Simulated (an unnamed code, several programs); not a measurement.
BeSiAs₂ as one 8-atom ordering (P-4m2) on the zincblende lattice, relaxed with r2SCAN in the unnamed code (plane waves, PAW): it is tetragonal, P-4m2 (No. 115); conventional cell a = 3.816 Å, c = 10.543 Å, 19.19 Å³ an atom. Be has 4 As at 2.22–2.29 Å; As has 4 Be at 2.22 Å; As has 2 Be at 2.29 Å and 2 Si at 2.35 Å; Si has 4 As at 2.35–2.42 Å; As has 4 Si at 2.42 Å. The cell was then scaled with its shape and fractional coordinates held, which makes it stiffer than a relaxed compression. These are computed values for a spin-unpolarised cell that may be hypothetical; none is a measurement.

```csv
V (Å³/atom),E (meV/atom)
18.036,19.17
18.611,4.55
19.187,0.00
20.338,15.54
```

Q: Pass a cubic E = c₀ + c₁u + c₂u² + c₃u³, with u = V − 19.043 Å³, through these points.

A: c₀ = 0.27, c₁ = -3.794, c₂ = 13.632, c₃ = -1.2318 (meV and Å³).

Q: Where is the minimum, and what bulk modulus follows?

A: dE/du = 0 at u = +0.142, so V₀ = 19.18 Å³. B = V₀ d²E/dV² = 19.18 × (2c₂ + 6c₃u) = 19.18 × 26.216 = 503 meV/Å³, and 1 meV/Å³ is 0.16022 GPa: 81 GPa. A third-order Birch-Murnaghan fit to all five points gives 19.19 Å³ and 80 GPa.

Q: Predict the energy and the pressure at the withheld volume, 19.763 Å³.

A: With u = +0.720: E ≈ 4.15 meV and P = −dE/dV ≈ -2.23 GPa. The run gives 4.09 meV and, from its stress, -2.22 GPa.

Cost: 5 of the runs behind this (r2SCAN single point; inputs of 8 atoms) took 11 to 13 s of wall time each (median 13 s), on 2 threads of Arm Neoverse V2. Launch command: `dft run input.yaml --threads 2 --pin off --max-ram 3686MiB --backend cpu --events-out ev --progress --plain --runs-dir out`. The hosts were shared, and the unnamed code was a development build.
